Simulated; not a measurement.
**CH4SSeSi: geometry optimisation**

What geometry does CH4SSeSi take? Wanted for CH4SSeSi: a geometry optimisation. SMILES: [SeH][SiH]1CS1.

Computed with an electronic-structure code, driven from Python. Level of theory: PBE/def2-SVP.

### 1 The system

Bond lengths: Se1–Si2 2.216 Å, Si2–C3 1.820 Å, Si2–S4 2.218 Å, C3–S4 1.847 Å, Se1–H5 1.532 Å, Si2–H6 1.482 Å, C3–H7 1.051 Å, C3–H8 1.149 Å. Angles: Se1–Si2–C3 113.5°, Se1–Si2–S4 111.4°, Se1–Si2–H6 123.5°, C3–Si2–S4 53.3°, C3–Si2–H6 121.7°, S4–Si2–H6 110.4°, Si2–Se1–H5 93.9°, Si2–C3–S4 74.4°, Si2–C3–H7 116.6°, Si2–C3–H8 111.2°, S4–C3–H7 116.6°, S4–C3–H8 107.9°, H7–C3–H8 120.9°, Si2–S4–C3 52.2°.

No structure file is read: the coordinates are typed or built in the script.

### 2 The script

The input, opt_ch4ssesi.py:

```python
"""Geometry optimisation of CH4SSeSi."""

import itertools

import dft as az
from ase.data import atomic_numbers, covalent_radii
import numpy as np
import pandas as pd

BASIS = "def2-SVP"
XC = "PBE"


def main() -> None:
    geometry_ang = [
        ("Se", (-1.2588, 1.8076, -0.8132)),
        ("Si", (0.4432, 0.7738, 0.1597)),
        ("C", (0.1321, -0.9908, 0.4798)),
        ("S", (1.1551, -0.9385, -1.0574)),
        ("H", (-1.9055, 0.5077, -1.3014)),
        ("H", (1.5906, 1.4847, 0.7711)),
        ("H", (-0.86, -1.3205, 0.3729)),
        ("H", (0.7955, -1.3812, 1.3327)),
    ]
    molecule = az.Crystal.molecule()
    for symbol, xyz in geometry_ang:
        molecule = molecule.atom(symbol, xyz)

    calc = molecule.calculation().basis(gaussian=BASIS).functional(XC)
    symbols = [site.symbol for site in molecule.cartesian_sites]
    start = np.array([site.position_ang for site in molecule.cartesian_sites], dtype=float)
    def progress(event):
        if event["event"] == "relax_step":
            row = event["data"]
            print(f"step {row['step']:3d}  E = {row['lagrangian_ev']:.6f} eV  largest force component {row['allowed_force_max_ev_ang']:.4f} eV/A")


    report = calc.relax(force_tolerance=0.02).session().plan().execute(on_event=progress).report
    end = np.array(report["positions_ang"])

    for key in ("converged", "free_energy_ev", "reference_energy_ev", "n_frozen", "n_occupied", "n_virtual"):
        print(f"{key:22s} {report[key]}")

    # pairs closer than 1.2 times the sum of covalent radii, before or after
    radius = [covalent_radii[atomic_numbers[s]] for s in symbols]
    span = lambda where, i, j: np.linalg.norm(where[i] - where[j])
    bonded = [(i, j) for i, j in itertools.combinations(range(len(symbols)), 2) if min(span(start, i, j), span(end, i, j)) < 1.2 * (radius[i] + radius[j])]
    print("pair        before    after (A)")
    for i, j in bonded:
        print(f"{symbols[i]}{i}-{symbols[j]}{j}".ljust(10), f"{span(start, i, j):8.4f} {span(end, i, j):8.4f}")

    charges = report["charge_distribution"]
    table = pd.DataFrame({"atom": symbols, "mulliken": charges["mulliken_charges_e"], "lowdin": charges["lowdin_charges_e"]})
    print(table.round(3).to_string())
    print("dipole (e A):", np.round(charges["dipole_moment_e_ang"], 4) + 0.0)
    with open("ch4ssesi_opt.xyz", "w") as handle:
        handle.write(f"{len(symbols)}\nrelaxed CH4SSeSi\n")
        handle.writelines(f"{s:2s} {x:11.6f} {y:11.6f} {z:11.6f}\n" for s, (x, y, z) in zip(symbols, end))


if __name__ == "__main__":
    main()
```

### 3 The calls as engine input

The engine receives this input:

```yaml
crystal:
  periodic: [false, false, false]
  atoms:
    - { symbol: Se, position_ang: [-1.2588, 1.8076, -0.8132] }
    - { symbol: Si, position_ang: [0.4432, 0.7738, 0.1597] }
    - { symbol: C, position_ang: [0.1321, -0.9908, 0.4798] }
    - { symbol: S, position_ang: [1.1551, -0.9385, -1.0574] }
    - { symbol: H, position_ang: [-1.9055, 0.5077, -1.3014] }
    - { symbol: H, position_ang: [1.5906, 1.4847, 0.7711] }
    - { symbol: H, position_ang: [-0.86, -1.3205, 0.3729] }
    - { symbol: H, position_ang: [0.7955, -1.3812, 1.3327] }
basis:
  gaussian:
    orbitals: def2-SVP
hamiltonian:
  xc: pbe
relax:
  f_tol: 0.02
```

### 4 Launch

The run is started by

```sh
$ python opt_ch4ssesi.py
```

Log:

```text
step   1  E = -85130.319992 eV  largest force component 2.9830 eV/A
step   2  E = -85130.744984 eV  largest force component 0.7071 eV/A
step   3  E = -85130.803964 eV  largest force component 0.9995 eV/A
step   4  E = -85130.845800 eV  largest force component 0.1464 eV/A
step   5  E = -85130.848984 eV  largest force component 0.0543 eV/A
step   6  E = -85130.849990 eV  largest force component 0.0165 eV/A
converged              True
free_energy_ev         -85130.85002078899
reference_energy_ev    -85130.85002078899
n_frozen               0
n_occupied             [37, 37]
n_virtual              [65, 65]
pair        before    after (A)
Se0-Si1      2.2163   2.2850
Se0-H4       1.5318   1.4859
Si1-C2       1.8202   1.8598
Si1-S3       2.2181   2.1177
Si1-H5       1.4818   1.4968
C2-S3        1.8472   1.9037
C2-H6        1.0509   1.1049
C2-H7        1.1489   1.1062
  atom  mulliken  lowdin
0   Se    -0.167   0.060
1   Si     0.341   0.033
2    C    -0.252  -0.207
3    S    -0.188   0.150
4    H     0.079   0.007
5    H    -0.016  -0.057
6    H     0.101   0.005
7    H     0.103   0.008
dipole (e A): [-0.1661  0.0149  0.2034]
```

It took 28 s on 1 thread of Arm Neoverse V1, shared host; peak memory 0.26 GiB.

File ch4ssesi_opt.xyz afterwards:

```xyz
8
relaxed CH4SSeSi
Se   -1.286275    1.971844   -0.756628
Si    0.436477    0.678191    0.004680
C     0.220521   -1.072914    0.592727
S     1.148290   -1.003143   -1.068173
H    -1.893518    0.816574   -1.466966
H     1.401750    1.585343    0.701635
H    -0.768642   -1.559011    0.515404
H     0.833598   -1.474083    1.421521
```

### 5 Size and end state of the run

From the engine's report, whether the script printed it or not:

```tsv
item	value
SCF cycles in all	74
orbitals	102
total energy (eV)	-85130.85002
```

### 6 The relaxation, step by step

Step by step:

```
step  energy from step 1 (eV)  largest force component (eV/Å)
   1                   0.0000                          2.9830
   2                  -0.4250                          0.7071
   3                  -0.4840                          0.9995
   4                  -0.5258                          0.1464
   5                  -0.5290                          0.0543
   6                  -0.5300                          0.0165
```

Step 1 is the start.

Before: Bond lengths: Se1–Si2 2.216 Å, Si2–C3 1.820 Å, Si2–S4 2.218 Å, C3–S4 1.847 Å, Se1–H5 1.532 Å, Si2–H6 1.482 Å, C3–H7 1.051 Å, C3–H8 1.149 Å. Angles: Se1–Si2–C3 113.5°, Se1–Si2–S4 111.4°, Se1–Si2–H6 123.5°, C3–Si2–S4 53.3°, C3–Si2–H6 121.7°, S4–Si2–H6 110.4°, Si2–Se1–H5 93.9°, Si2–C3–S4 74.4°, Si2–C3–H7 116.6°, Si2–C3–H8 111.2°, S4–C3–H7 116.6°, S4–C3–H8 107.9°, H7–C3–H8 120.9°, Si2–S4–C3 52.2°.

After: Bond lengths: Se1–Si2 2.285 Å, Si2–C3 1.860 Å, Si2–S4 2.118 Å, C3–S4 1.904 Å, Se1–H5 1.486 Å, Si2–H6 1.497 Å, C3–H7 1.105 Å, C3–H8 1.106 Å. Angles: Se1–Si2–C3 123.4°, Se1–Si2–S4 122.3°, Se1–Si2–H6 107.4°, C3–Si2–S4 56.7°, C3–Si2–H6 119.9°, S4–Si2–H6 120.0°, Si2–Se1–H5 91.6°, Si2–C3–S4 68.5°, Si2–C3–H7 119.7°, Si2–C3–H8 120.9°, S4–C3–H7 113.0°, S4–C3–H8 113.4°, H7–C3–H8 112.9°, Si2–S4–C3 54.8°.

### 7 Results

| quantity | value |
| --- | --- |
| total energy | -85130.8500 eV |
| dipole moment | 1.26 D |
| moves of the relaxation | 5 |
| energy gained | 0.530 eV |
| last largest force component | 0.0165 eV/Å |

In words: The relaxation took 5 moves; the largest shift is 0.351 Å, of atom 5 (H). The end point is the stationary point reached from this start; no frequency run checks that it is a minimum, and the basis set is modest. The Löwdin charges here are taken after orthogonalising the functions within each atom; they differ from plain Löwdin charges, and their signs can be unphysical.
